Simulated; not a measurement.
# Y3LuO2: one candidate of a structure search, part 3 of 3

Where does this trial cell of Y3LuO2 go when cell and atoms are let free?

DFT PBE, scalar-relativistic, plane waves, PAW. Earlier steps stand in the parts before.

**4. Final relaxation**

The end of the coarse run is made exact in the group found at a tolerance of 0.06 Å and reduced to its primitive cell.

input.yaml reads:

```yaml
crystal:
  lattice:
    - [6.4447733924, 0.0, 0.0]
    - [-3.2223866962, 5.5813374795, 0.0]
    - [0.0, 0.0, 5.3363865429]
  atoms:
    - { symbol: "Y", position: [0.5, 0.0, 0.5] }
    - { symbol: "Y", position: [0.0, 0.5, 0.5] }
    - { symbol: "Y", position: [0.5, 0.5, 0.5] }
    - { symbol: Lu, position: [0.0, 0.0, 0.0] }
    - { symbol: O, position: [0.0, 0.0, 0.37234688] }
    - { symbol: O, position: [0.0, 0.0, 0.62765312] }
basis:
  ecutwfc: 420
kpoints:
  mp_grid: { grid: [6, 6, 8] }
hamiltonian:
  xc: pbe
scf:
  occupations: { method: gaussian, width: 0.1 }
output:
  forces: true
  stress: true
  eigenvalues: true
relax:
  adjacent_minimum: "off"
  f_tol: 0.01
  max_steps: 80
  cell: { stress_tol: 0.05 }
```

Started as:

```console
> dft run input.yaml --threads 1 --pin off --max-ram 2560MiB --backend cpu --events-out ev --progress --plain --runs-dir out
```

The log of the run:

```text
Warning: RAYON_NUM_THREADS=1 ignored (pool sized by the plan → 1); use --threads N
Engine: dft, x86_64-unknown-linux-gnu
Pseudopotentials: kind: paw
Pseudopotential: Y, paw, valence charge 11, recommended cutoff 420 eV (normal), Y.paw
Pseudopotential: Lu, paw, valence charge 25, recommended cutoff 420 eV (normal), Lu.paw
Pseudopotential: O, paw, valence charge 6, recommended cutoff 420 eV (normal), O.paw
Functional definition: PBE
  parameter kappa = 0.804
  parameter beta = 0.06672455060314922
  exchange = pbe_x(kappa = kappa, mu = beta*pi^2/3)
  correlation = pbe_c(beta = beta)
Crystal: 6 atoms, lattice volume = 191.952 Å³
Basis set: ecut = 420 eV, 3725 PW (Γ), exchange–correlation on 90×90×72 points (8 copies of the dense FFT grid, shifted against one another)
Bands: 42, of which v1, the nominal top of the filled ones, is band 35 counted from 1 (34 counted from 0)
Symmetry: 24 space group operations
Space group: P6/mmm (ITA 191), of the structure as read, at distance tolerance 5.8e-5 Å
k-points: 35 of 288
Non-local potential: Y, projectors of the file, l = 0: 3, l = 1: 2, l = 2: 2, l = 3: 1
Non-local potential: Lu, projectors of the file, l = 0: 3, l = 1: 2, l = 2: 2, l = 3: 3
Non-local potential: O, projectors of the file, l = 0: 2, l = 1: 2, l = 2: 1
PAW form: soft (Blöchl's): semilocal exchange-correlation on the pseudo side does not see the compensation charge
PAW one-centre angular grid: Y, 590 points (default); XC on 64 Gauss nodes
PAW one-centre angular grid: Lu, 590 points (default); XC on 64 Gauss nodes
PAW one-centre angular grid: O, 110 points (default); XC on 64 Gauss nodes
Initial density: superposition of atomic densities (neutral atoms: chi_scale 0, normalization atom), corrected by the library's trained network
Initial wavefunctions: pseudopotential atomic-orbital guess
Functional: x = pbe(κ = 0.804, μ = 0.2195149727645171), c = pbe(β = 0.06672455060314922)
SCF iter   1: F=—  HF=-27407.379969 eV  |F-HF|=—  |Δ(HF+E_count)|=         —  Δρ=9.06e-3  dr2=2.50e-1  ethr=1.77e-3  ⟨swp⟩=9.4  Hψ=7775  notcnv=0
preconditioner: auto → Kerker (q_TF=auto, 2.306 Å⁻¹)  [metal: Δε(μ)=0.022 eV  Ē_g=5.509 eV  σ=0.100 eV  W_gap=0.12  n_scr=44 (ndim 8)  ℏωp=15.6 eV  f_vac=0.000  D(μ)=7.13/eV (n_scr^D=58)]
SCF iter   2: F=—  HF=-27407.349215 eV  |F-HF|=—  |Δ(HF+E_count)|=   3.08e-2  Δρ=5.20e-3  dr2=7.57e-2  ethr=3.58e-4  ⟨swp⟩=2.2  Hψ=2270  notcnv=0  defer=18
SCF iter   3: F=—  HF=-27407.342803 eV  |F-HF|=—  |Δ(HF+E_count)|=   6.41e-3  Δρ=2.10e-3  dr2=8.62e-3  ethr=1.08e-4  ⟨swp⟩=2.0  Hψ=2461  notcnv=0  defer=18
SCF iter   4: F=—  HF=-27407.340809 eV  |F-HF|=—  |Δ(HF+E_count)|=   1.99e-3  Δρ=8.18e-4  dr2=1.32e-3  ethr=1.23e-5  ⟨swp⟩=2.7  Hψ=2796  notcnv=0  defer=18
SCF iter   5: F=—  HF=-27407.340725 eV  |F-HF|=—  |Δ(HF+E_count)|=   8.35e-5  Δρ=4.50e-4  dr2=4.68e-4  ethr=1.88e-6  ⟨swp⟩=3.0  Hψ=3103  notcnv=0  defer=33
SCF iter   6: F=—  HF=-27407.340730 eV  |F-HF|=—  |Δ(HF+E_count)|=   5.15e-6  Δρ=1.57e-4  dr2=7.32e-5  ethr=6.68e-7  ⟨swp⟩=2.0  Hψ=2648  notcnv=0  defer=34
SCF iter   7: F=—  HF=-27407.340489 eV  |F-HF|=—  |Δ(HF+E_count)|=   2.41e-4  Δρ=6.61e-5  dr2=1.34e-5  ethr=1.05e-7  ⟨swp⟩=2.1  Hψ=2662  notcnv=0  defer=34
SCF iter   8: F=—  HF=-27407.340492 eV  |F-HF|=—  |Δ(HF+E_count)|=   3.60e-6  Δρ=1.69e-5  dr2=1.16e-6  ethr=1.91e-8  ⟨swp⟩=2.0  Hψ=2053  notcnv=0  defer=34
SCF iter   9: F=—  HF=-27407.340493 eV  |F-HF|=—  |Δ(HF+E_count)|=   1.30e-7  Δρ=7.12e-6  dr2=1.51e-7  ethr=1.65e-9  ⟨swp⟩=2.0  Hψ=2544  notcnv=0  defer=34
SCF iter  10: F=-27407.340493 eV  HF=-27407.340493 eV  |F-HF|=9.39e-9  |Δ(HF+E_count)|=   1.29e-8  Δρ=2.93e-6  dr2=2.67e-8  ethr=1.43e-10  ⟨swp⟩=15.7  Hψ=9082  notcnv=0
SCF 1 converged in 10 iterations: F = -27407.340493 eV  dr2 = 2.67e-8
relax step   1: F+E_penalty+E_count = -27407.34049262 eV  Δ(F+E_penalty+E_count) = +0.000e0 eV  max|allowed force component| = 7.286e-3 eV/Å  Δτ_max = 0.0000 Å  P = +0.094 GPa  Ω = 191.952 Å³  (10 SCF iters, dr2 threshold 1.00e-7 eV, accepted)
Crystal: 6 atoms, lattice volume = 192.796 Å³
Initial density: handed on by an earlier stage of this run
Initial wavefunctions: those handed on with the density
iter 1 solved again at ethr=4.89e-6 eV; its pass at ethr=3.10e-3 eV (dr2=3.42e-3 eV) is discarded
SCF iter   1: F=—  HF=-27407.341141 eV  |F-HF|=—  |Δ(HF+E_count)|=         —  Δρ=8.36e-4  dr2=3.61e-3  ethr=4.89e-6  ⟨swp⟩=2.8  Hψ=7522  notcnv=0
preconditioner: auto → Kerker (q_TF=auto, 2.304 Å⁻¹)  [metal: Δε(μ)=0.021 eV  Ē_g=5.664 eV  σ=0.100 eV  W_gap=0.12  n_scr=44 (ndim 8)  ℏωp=15.6 eV  f_vac=0.000  D(μ)=6.67/eV (n_scr^D=46)]
SCF iter   2: F=—  HF=-27407.340558 eV  |F-HF|=—  |Δ(HF+E_count)|=   5.83e-4  Δρ=3.43e-4  dr2=7.19e-4  ethr=4.89e-6  ⟨swp⟩=2.0  Hψ=1988  notcnv=0
SCF iter   3: F=—  HF=-27407.340415 eV  |F-HF|=—  |Δ(HF+E_count)|=   1.42e-4  Δρ=1.51e-4  dr2=2.31e-4  ethr=1.03e-6  ⟨swp⟩=2.0  Hψ=2489  notcnv=0
SCF iter   4: F=—  HF=-27407.340377 eV  |F-HF|=—  |Δ(HF+E_count)|=   3.80e-5  Δρ=6.23e-5  dr2=1.83e-5  ethr=3.31e-7  ⟨swp⟩=2.0  Hψ=2063  notcnv=0
SCF iter   5: F=—  HF=-27407.340097 eV  |F-HF|=—  |Δ(HF+E_count)|=   2.80e-4  Δρ=5.49e-5  dr2=8.35e-6  ethr=2.62e-8  ⟨swp⟩=3.0  Hψ=3392  notcnv=0
SCF iter   6: F=—  HF=-27407.340093 eV  |F-HF|=—  |Δ(HF+E_count)|=   4.08e-6  Δρ=1.75e-5  dr2=9.25e-7  ethr=1.19e-8  ⟨swp⟩=2.9  Hψ=2846  notcnv=0
SCF iter   7: F=—  HF=-27407.340093 eV  |F-HF|=—  |Δ(HF+E_count)|=   6.62e-8  Δρ=7.32e-6  dr2=2.15e-7  ethr=1.32e-9  ⟨swp⟩=2.0  Hψ=2654  notcnv=0
SCF iter   8: F=-27407.340093 eV  HF=-27407.340093 eV  |F-HF|=3.39e-9  |Δ(HF+E_count)|=   5.74e-8  Δρ=2.60e-6  dr2=2.88e-8  ethr=8.26e-11  ⟨swp⟩=10.4  Hψ=8881  notcnv=0
SCF 2 converged in 8 iterations: F = -27407.340093 eV  dr2 = 2.88e-8
relax step   2: F+E_penalty+E_count = -27407.34009317 eV  Δ(F+E_penalty+E_count) = +3.994e-4 eV  max|allowed force component| = 2.047e-3 eV/Å  Δτ_max = 0.0000 Å  P = -0.011 GPa  Ω = 192.796 Å³  energy of the carried Pulay correction = -8.595e-4 eV  (8 SCF iters, dr2 threshold 5.78e-8 eV, accepted)
Crystal: 6 atoms, lattice volume = 192.876 Å³
iter 1 solved again at ethr=1.24e-7 eV; its pass at ethr=3.10e-3 eV (dr2=8.68e-5 eV) is discarded
SCF iter   1: F=—  HF=-27407.340300 eV  |F-HF|=—  |Δ(HF+E_count)|=         —  Δρ=1.39e-4  dr2=9.20e-5  ethr=1.24e-7  ⟨swp⟩=2.9  Hψ=7920  notcnv=0
preconditioner: auto → Kerker (q_TF=auto, 2.304 Å⁻¹)  [metal: Δε(μ)=0.016 eV  Ē_g=5.647 eV  σ=0.100 eV  W_gap=0.09  n_scr=44 (ndim 8)  ℏωp=15.6 eV  f_vac=0.000  D(μ)=6.64/eV (n_scr^D=46)]
SCF iter   2: F=—  HF=-27407.340088 eV  |F-HF|=—  |Δ(HF+E_count)|=   2.12e-4  Δρ=5.57e-5  dr2=2.01e-5  ethr=1.24e-7  ⟨swp⟩=2.0  Hψ=2449  notcnv=0
SCF iter   3: F=—  HF=-27407.340085 eV  |F-HF|=—  |Δ(HF+E_count)|=   3.43e-6  Δρ=2.31e-5  dr2=5.05e-6  ethr=2.88e-8  ⟨swp⟩=2.0  Hψ=2035  notcnv=0
SCF iter   4: F=—  HF=-27407.340011 eV  |F-HF|=—  |Δ(HF+E_count)|=   7.38e-5  Δρ=1.23e-5  dr2=6.51e-7  ethr=7.21e-9  ⟨swp⟩=2.0  Hψ=2309  notcnv=0
SCF iter   5: F=—  HF=-27407.340011 eV  |F-HF|=—  |Δ(HF+E_count)|=   2.34e-7  Δρ=8.24e-6  dr2=3.34e-7  ethr=9.31e-10  ⟨swp⟩=2.8  Hψ=2590  notcnv=0
SCF iter   6: F=—  HF=-27407.340011 eV  |F-HF|=—  |Δ(HF+E_count)|=   7.05e-8  Δρ=3.10e-6  dr2=5.52e-8  ethr=4.77e-10  ⟨swp⟩=2.5  Hψ=2427  notcnv=0
SCF iter   7: F=-27407.340011 eV  HF=-27407.340011 eV  |F-HF|=2.27e-9  |Δ(HF+E_count)|=   1.16e-8  Δρ=1.09e-6  dr2=5.86e-9  ethr=1.66e-11  ⟨swp⟩=5.6  Hψ=8304  notcnv=0
SCF 3 converged in 7 iterations: F = -27407.340011 eV  dr2 = 5.86e-9
relax step   3: F+E_penalty+E_count = -27407.34001065 eV  Δ(F+E_penalty+E_count) = +8.252e-5 eV  max|allowed force component| = 5.670e-3 eV/Å  Δτ_max = 0.0001 Å  P = -0.007 GPa  Ω = 192.876 Å³  energy of the carried Pulay correction = -9.672e-4 eV  (7 SCF iters, dr2 threshold 1.16e-8 eV, accepted)
Initial wavefunctions: pseudopotential atomic-orbital guess (no wavefunctions were taken with the density)
iter 1 solved again at ethr=1.00e-7 eV; its pass at ethr=3.10e-3 eV (dr2=7.01e-5 eV) is discarded
SCF iter   1: F=—  HF=-27407.341197 eV  |F-HF|=—  |Δ(HF+E_count)|=         —  Δρ=4.25e-5  dr2=2.79e-7  ethr=1.00e-7  ⟨swp⟩=4.6  Hψ=13544  notcnv=0
preconditioner: auto → Kerker (q_TF=auto, 2.304 Å⁻¹)  [metal: Δε(μ)=0.014 eV  Ē_g=5.643 eV  σ=0.100 eV  W_gap=0.08  n_scr=44 (ndim 8)  ℏωp=15.6 eV  f_vac=0.000  D(μ)=6.64/eV (n_scr^D=46)]
SCF iter   2: F=—  HF=-27407.340938 eV  |F-HF|=—  |Δ(HF+E_count)|=   2.59e-4  Δρ=2.10e-5  dr2=6.57e-8  ethr=3.98e-10  ⟨swp⟩=4.0  Hψ=4388  notcnv=0
SCF iter   3: F=—  HF=-27407.340944 eV  |F-HF|=—  |Δ(HF+E_count)|=   5.66e-6  Δρ=9.96e-6  dr2=1.96e-8  ethr=9.38e-11  ⟨swp⟩=2.3  Hψ=2532  notcnv=0
SCF iter   4: F=—  HF=-27407.340945 eV  |F-HF|=—  |Δ(HF+E_count)|=   1.30e-6  Δρ=4.08e-6  dr2=5.22e-9  ethr=2.80e-11  ⟨swp⟩=3.0  Hψ=3054  notcnv=0
SCF iter   5: F=—  HF=-27407.340945 eV  |F-HF|=—  |Δ(HF+E_count)|=   1.67e-7  Δρ=1.93e-6  dr2=1.48e-9  ethr=7.45e-12  ⟨swp⟩=2.0  Hψ=2418  notcnv=0
SCF iter   6: F=—  HF=-27407.340945 eV  |F-HF|=—  |Δ(HF+E_count)|=   4.85e-8  Δρ=5.89e-7  dr2=4.25e-10  ethr=2.11e-12  ⟨swp⟩=2.7  Hψ=2716  notcnv=0
SCF iter   7: F=-27407.340945 eV  HF=-27407.340945 eV  |F-HF|=4.37e-11  |Δ(HF+E_count)|=   3.36e-9  Δρ=1.09e-7  dr2=3.96e-11  ethr=1.00e-12  ⟨swp⟩=7.0  Hψ=8668  notcnv=0
SCF 4 converged in 7 iterations: F = -27407.340945 eV  dr2 = 3.96e-11
relax step   4: F+E_penalty+E_count = -27407.34094512 eV  Δ(F+E_penalty+E_count) = -9.345e-4 eV  max|allowed force component| = 5.798e-3 eV/Å  Δτ_max = 0.0000 Å  P = +0.001 GPa  Ω = 192.876 Å³  stress off target by 1.68e-2 GPa  SCF on the basis re-selected at this cell (its energy is not comparable with the rows above)  (7 SCF iters)
basis re-selected at this cell: Δ(F+E_penalty+E_count) = -9.345e-4 eV, ΔP = +0.008 GPa vs the last step (what re-selecting the basis moved, of the pressure what is left beyond the Pulay correction that the steps carried, after the strain that the cell walked since its last selection, with what the two solves' SCF thresholds leave and, on support functions, any second-order correction that the steps lacked; it is no measure of the basis error at this ecutwfc). This SCF's stress stands 1.68e-2 GPa from its target on what of the cell is left free (relax.cell.stress_tol is 5.00e-2 GPa) and its largest allowed force component is 5.80e-3 eV/Å (relax.f_tol is 1.00e-2 eV/Å): within both
SCF converged after 7 iterations
Free energy (F): -27407.340945 eV
Harris-Foulkes:  -27407.340945 eV  (|F-HF|=4.37e-11)
Internal energy: -27407.307759 eV  (E = F + TS)
E sigma→0 (E₀):  -27407.324352 eV
Entropy (-TS):   -0.033186 eV (-5.531 meV/atom)
Fermi energy:    7.111396 eV
--- Per-component energies (eV) ---
  E_band       = -711.659128
  E_kinetic    = 1676.308336
  E_local      = -12820.062050  (includes V_loc(G=0)·N_el)
  E_nonlocal   = 826.545706
  E_hartree    = 5259.045112
  E_xc         = -879.017326
  E_vxc        = -1034.900695  (∫ρ·V_xc dr)
  E_paw        = -16165.929665  (= ΣΔE_a)
  E_vpaw       = 122.355032  (= ΣTr[D̂ρ^β])
  E_aug_tail   = 0.004746  (compensation charges beyond the density's cutoff)
  E_ewald      = -5304.202618
  E_smearing   = -0.033186  (= −TS)
  E_closure    = -0.000000  (closes the sum)
  Σ components = -27407.340945   (vs F -27407.340945, Δ=0.00e0)
--- Forces (eV/Å), atoms counted from 1 ---
  atom   1  Y     -0.00000000     0.00000000     0.00000000
  atom   2  Y      0.00000000     0.00000000     0.00000000
  atom   3  Y      0.00000000     0.00000000     0.00000000
  atom   4  Lu    -0.00000000    -0.00000000     0.00000000
  atom   5  O      0.00000000     0.00000000     0.00579839
  atom   6  O      0.00000000     0.00000000    -0.00579839
  max |Σ_I F_I| component: 1.47e-29 eV/Å
--- Stress (GPa, compression-positive) ---
        0.010254       0.000000       0.000000
        0.000000       0.010254       0.000000
        0.000000       0.000000      -0.016843
  P = ⅓ Tr σ = 0.0012 GPa (0.012 kbar)
--- Band table (eV; the first three rows and the last of 35) ---
  k-point 0: bands = ["-50.1911", "-36.2509", "-36.1417", "-36.1417", "-21.4444", "-20.8775", "-20.8775", "-18.4557", "-16.5938", "-16.5071", "-16.5071", "-16.3015", "-16.1764", "-16.1764", "-16.0627", "-15.6644", "-15.6644", "-9.4497", "-3.7991", "-0.9307", "-0.9307", "1.0726", "1.0727", "1.1473", "1.1473", "1.2162", "1.2897", "1.2897", "2.9757", "2.9757", "3.4669", "5.6380", "6.0579", "6.0579", "6.7922", "7.0547", "7.8784", "7.8784", "8.1248", "8.1248", "8.9506", "9.3878"]
  k-point 1: bands = ["-50.1911", "-36.2509", "-36.1417", "-36.1417", "-21.4811", "-20.8774", "-20.8774", "-18.3639", "-16.5938", "-16.5071", "-16.5071", "-16.3021", "-16.1768", "-16.1768", "-16.0627", "-15.6644", "-15.6644", "-9.6960", "-3.4916", "-0.9516", "-0.9516", "1.0726", "1.0726", "1.1471", "1.1471", "1.2416", "1.2463", "1.2463", "3.0975", "3.0975", "3.5501", "5.6156", "6.0986", "6.0986", "6.7057", "7.0034", "7.9157", "7.9157", "8.0077", "8.0077", "9.0640", "9.1038"]
  k-point 2: bands = ["-50.1911", "-36.2509", "-36.1416", "-36.1416", "-21.5635", "-20.8771", "-20.8771", "-18.1412", "-16.5937", "-16.5071", "-16.5071", "-16.3035", "-16.1776", "-16.1776", "-16.0626", "-15.6644", "-15.6644", "-10.2319", "-2.8023", "-1.0010", "-1.0010", "1.0725", "1.0726", "1.1468", "1.1468", "1.1614", "1.1614", "1.3217", "3.3777", "3.3777", "3.7850", "5.5243", "6.2000", "6.2000", "6.5294", "6.8376", "7.8007", "7.8007", "8.0218", "8.0218", "8.6416", "9.4507"]
  k-point 34: bands = ["-50.1910", "-36.1966", "-36.1966", "-36.1417", "-21.6693", "-20.8768", "-20.8768", "-17.8367", "-16.4045", "-16.3405", "-16.3405", "-16.2421", "-16.2421", "-16.1792", "-16.0926", "-16.0926", "-15.7482", "-10.9102", "-1.8994", "-1.1847", "-1.1847", "1.0723", "1.0729", "1.0738", "1.0738", "1.1468", "1.1468", "1.5252", "3.8381", "3.8381", "5.6198", "6.2670", "6.2670", "6.5259", "6.5259", "7.3332", "7.8887", "7.9625", "7.9625", "8.2677", "8.2677", "8.5472"]
--- Relaxed structure (3 steps of the walk, 3 accepted, 1 SCFs on fresh bases) ---
  F+E_penalty+E_count = -27407.34094512 eV   max|allowed force component| = 5.798e-3 eV/Å   (the final SCF, on the basis selected at the relaxed cell)
  cell:  # Å, volume = 192.8757 Å³
    - [6.461628418058059, 0.0, 0.0]
    - [-3.2308142090290297, 5.595934359853735, 0.0]
    - [0.0, 0.0, 5.334120672055219]
  atoms:
    - { symbol: Y, position: [0.5000000000000001, -2.3988952411862857e-36, 0.5] }
    - { symbol: Y, position: [0.0, 0.5000000000000001, 0.5] }
    - { symbol: Y, position: [0.5000000000000001, 0.5000000000000001, 0.5] }
    - { symbol: Lu, position: [1.788586035343777e-36, 1.1997547624925985e-36, 0.0] }
    - { symbol: O, position: [-2.3223444720286045e-36, -2.0366433094854852e-36, 0.3723358300266603] }
    - { symbol: O, position: [-3.3057093464610212e-37, 1.5577944624294366e-36, 0.6276641699733397] }
```

It took 40 s on 1 thread of Intel Xeon Gold 6455B (Sapphire Rapids), shared host; peak memory 0.61 GiB.

The steps of the relaxation:

```csv
step,energy from step 1 (eV/cell),largest force component (eV/Å),pressure (GPa),volume (Å³)
1,0.0000,0.0073,0.09,191.95
2,0.0004,0.0020,-0.01,192.80
3,0.0005,0.0057,-0.01,192.88
4,-0.0005,0.0058,0.00,192.88
```

Step 1 is the start. Step 4 repeats the geometry before it on a plane-wave basis chosen anew for that cell, so its energy need not be comparable with the rows above.

|  | before | after | change |
| --- | --- | --- | --- |
| a (Å) | 6.445 | 6.462 | +0.3 % |
| b (Å) | 6.445 | 6.462 | +0.3 % |
| c (Å) | 5.336 | 5.334 | 0.0 % |
| volume (Å³/atom) | 31.99 | 32.15 | +0.5 % |
| shortest distance (Å) | 1.362 | 1.362 | 0.0 % |
| space group (0.01 Å) | P6/mmm | P6/mmm | same |

The run keeps the 24 symmetry operations of the start, so it could not have lowered the symmetry.

**5. Changing settings: scf.algorithm density_mixing, n_extra_bands 32**

Edit input.yaml of step 4 so:

```diff
@@ -20,6 +20,8 @@
   occupations: { method: gaussian, width: 0.1 }
+  algorithm: density_mixing
+  n_extra_bands: 32
 output:
   forces: true
+  eigenvalues: true
   stress: true
-  eigenvalues: true
 relax:
```

Started as:

```console
> dft run input.yaml --threads 1 --pin off --max-ram 2560MiB --backend cpu --events-out ev --progress --plain --runs-dir out
```

The log of the run (excerpt; [...] marks lines left out):

```text
Warning: RAYON_NUM_THREADS=1 ignored (pool sized by the plan → 1); use --threads N
scf.n_extra_bands = 32 over 35 filled bands (N_el = 70.0): the run solves 67 bands
[...]
[... 4 set-up lines as earlier in the session ...]
[...]
    - [0.0, 0.0, 5.334118453192296]
  atoms:
    - { symbol: Y, position: [0.49999999999999994, 3.78164807253549e-37, 0.5] }
    - { symbol: Y, position: [0.0, 0.49999999999999994, 0.5] }
    - { symbol: Y, position: [0.49999999999999994, 0.49999999999999994, 0.5] }
    - { symbol: Lu, position: [-1.6118613877992708e-36, -2.4973854102783884e-36, 0.0] }
    - { symbol: O, position: [-6.634826785278691e-37, 3.3323433510461236e-37, 0.3723358211623933] }
    - { symbol: O, position: [1.0004998207325467e-36, 1.7934746799450496e-36, 0.6276641788376067] }
```

It took 54 s on 1 thread of Intel Xeon Gold 6455B (Sapphire Rapids), shared host; peak memory 0.71 GiB.

```csv
run,ending,energy change,pressure (GPa),gap (eV),force (eV/Å),cycles,time
step 4,converged,0,0.0,0.00,0.01,-,40 s
variant,converged,0.0 meV/atom,0.0,0.00,0.01,-,54 s
```

With the changed solver and band count the energy agrees within 0.5 meV/atom.

**6. What came out**

This closing draws on all 3 parts. Changes of volume or cell count from the first structure of part 1.

| quantity | value |
| --- | --- |
| symmetry at the end (tolerance 0.05 Å) | space group P6/mmm (No. 191) |
| conventional cell | a = 6.462 Å, b = 6.462 Å, c = 5.334 Å, α = 90.00°, β = 90.00°, γ = 120.00° |
| volume | 32.15 Å³/atom |
| energy over the elements (uncorrected; H, N, O, F and Cl as molecules) | +0.17 eV/atom |
| gap on the mesh | none (metal) |

The space group P6/mmm (No. 191) is kept, and the volume per atom grows by 63.2 % from the first guess. The formation energy is positive, so the separate elements lie lower. No finished test with a distortion of lower symmetry is shown, so the end may be a saddle point. Spin-orbit coupling is left out for Lu.
